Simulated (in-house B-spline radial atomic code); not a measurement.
# Md³⁵⁺: excited configurations

Aim: the energies of several excited configurations of Md³⁵⁺ above a reference configuration, each from its own self-consistent run.

The numbers are computed with in-house B-spline radial atomic code version 1 (non-relativistic Hartree-Fock, average of configuration, point nucleus, basis-set limit), except any that are marked as measured or tabulated.

## (1) The atom as given

```
element       : mendelevium (Z = 101)
charge        : +35
electrons     : 66
configuration : [Kr] 4d10 4f14 5s2 5p4
Hamiltonian   : non-relativistic
nucleus       : point
```

The outer shells:

[Kr] 4d10 4f14 5s2 5p4
```
[Kr] core
4d [↑↓][↑↓][↑↓][↑↓][↑↓]
4f [↑↓][↑↓][↑↓][↑↓][↑↓][↑↓][↑↓]
5s [↑↓]
5p [↑↓][↑ ][↑ ]
```

The boxes draw the filling by Hund's rule, which heavy ions in jj coupling don't follow; these runs average over all states of the configuration.

Settings of the run:

```ini
Z = 101
electrons = 66.0
configuration = [Kr] 4d10 4f14 5s2 5p4
hamiltonian = nr
method = hf
spin_polarised = False
```

The reference is known from an earlier run: -31464.089509 hartree in all. Up to eight levels, counted from the top:

```tsv
orbital	occupation	energy (eV)	<r> (bohr)
3p	6	-6526.37	0.1456
3d	10	-5918.55	0.1258
4s	2	-2616.70	0.3185
4p	6	-2456.36	0.3164
4d	10	-2159.57	0.3085
4f	14	-1749.78	0.2870
5s	2	-1292.12	0.5917
5p	4	-1218.53	0.6003
```

## (2) Configuration [Kr] 4d9 4f14 5s2 5p3 7s1 7p1

Settings of the run:

```ini
Z = 101
electrons = 66.0
configuration = [Kr] 4d9 4f14 5s2 5p3 7s1 7p1
hamiltonian = nr
method = hf
spin_polarised = False
```

Results of the run (chosen fields of its result record, rounded):

```text
{
  "status": "converged",
  "scf [iteration, energy, orbital gradient]": [
    [1, -31071.2361383, 8.38],
    [2, -31340.7694024, 3.09],
    [3, -31373.3092486, 1.11],
    [4, -31377.3349937, 0.388],
    [5, -31377.7888183, 0.116],
    [6, -31377.8504386, 0.0032],
    [7, -31377.8504679, 0.000119],
    [8, -31377.850468, 7.55e-06],
    [9, -31377.850468, 1.58e-07]
  ],
  "energy [hartree]": {"total": -31377.850468, "kinetic": 31377.8504941, "nuclear": -71509.4131404, "coulomb": 9203.3344246, "exact_exchange": -449.622246195},
  "orbitals [hartree, bohr; first row names the columns]": [
    ["name", "occ", "eps", "<r>"],
    ["1s", 2.0, -4554.0061, 0.014962],
    ["2s", 2.0, -848.48979, 0.062352],
    ["2p", 6.0, -824.11903, 0.052565],
    ["3s", 2.0, -254.9772, 0.15364],
    ["3p", 6.0, -242.8614, 0.14548],
    ["3d", 10.0, -220.58214, 0.1258],
    ["4s", 2.0, -98.571765, 0.31721],
    ["4p", 6.0, -92.644262, 0.31509],
    ["4d", 9.0, -81.871432, 0.30656],
    ["4f", 14.0, -66.856466, 0.28457],
    ["5s", 2.0, -48.932428, 0.58436],
    ["5p", 3.0, -46.307193, 0.5919],
    ["7s", 1.0, -19.811601, 1.3812],
    ["7p", 1.0, -19.047655, 1.4092]
  ],
  "sum_r [bohr^k]": {"-1": 708.014, "1": 17.91086, "2": 9.833819},
  "energy_minus_base [hartree]": 86.2390412
}
```

Run time: 0.16 s. Hardware: 1 thread, shared host.

energy_minus_base is the energy less that of the reference run.

## (3) Configuration [Kr] 4d8 4f14 5s2 5p5 7g1

Settings of the run:

```ini
Z = 101
electrons = 66.0
configuration = [Kr] 4d8 4f14 5s2 5p5 7g1
hamiltonian = nr
method = hf
spin_polarised = False
```

Result record:

```text
{
  "status": "converged",
  "scf [iteration, energy, orbital gradient]": [
    [1, -31056.506856, 8.98],
    [2, -31328.1363695, 3.14],
    [3, -31359.7128973, 1.13],
    [4, -31363.6803891, 0.397],
    [5, -31364.1445244, 0.119],
    [6, -31364.2035757, 0.00322],
    [7, -31364.2036038, 0.000192],
    [8, -31364.2036039, 1.36e-05],
    [9, -31364.2036039, 3.38e-07]
  ],
  "energy [hartree]": {"total": -31364.2036039, "kinetic": 31364.2037085, "nuclear": -71474.5928131, "coulomb": 9193.83500128, "exact_exchange": -447.649500534},
  "orbitals [hartree, bohr; first row names the columns]": [
    ["name", "occ", "eps", "<r>"],
    ["1s", 2.0, -4554.3847, 0.014962],
    ["2s", 2.0, -848.9097, 0.06235],
    ["2p", 6.0, -824.55045, 0.052562],
    ["3s", 2.0, -255.23908, 0.15359],
    ["3p", 6.0, -243.14913, 0.1454],
    ["3d", 10.0, -220.8825, 0.12575],
    ["4s", 2.0, -98.499969, 0.31666],
    ["4p", 6.0, -92.564892, 0.31443],
    ["4d", 8.0, -81.880582, 0.3057],
    ["4f", 14.0, -66.867145, 0.28341],
    ["5s", 2.0, -48.902762, 0.5838],
    ["5p", 5.0, -46.063333, 0.59165],
    ["7g", 1.0, -14.232629, 1.6079]
  ],
  "sum_r [bohr^k]": {"-1": 707.6692, "1": 17.57408, "2": 9.101556},
  "energy_minus_base [hartree]": 99.8859053
}
```

It took 0.17 s on 1 thread, shared host.

## (4) All configurations in order

| net move | configuration | energy above the reference (eV) | largest <r> (bohr) |
| --- | --- | --- | --- |
| 4d, 5p → 7p, 7s | [Kr] 4d9 4f14 5s2 5p3 7s1 7p1 | 2346.68 | 1.41 |
| 2×4d → 5p, 7g | [Kr] 4d8 4f14 5s2 5p5 7g1 | 2718.03 | 1.61 |

**Reading.** The lowest of them is 4d, 5p → 7p, 7s at 2346.68 eV and the highest 2×4d → 5p, 7g at 2718.03 eV. Koopmans' estimate of the ionisation threshold is 1218.53 eV; 2 configurations exceed it by over 2 % and could autoionise. Two partly filled shells share a symmetry and can mix in the average, which may lower the energy, for: 4d, 5p → 7p, 7s. These are averages over configurations, without correlation, not spectroscopic levels.
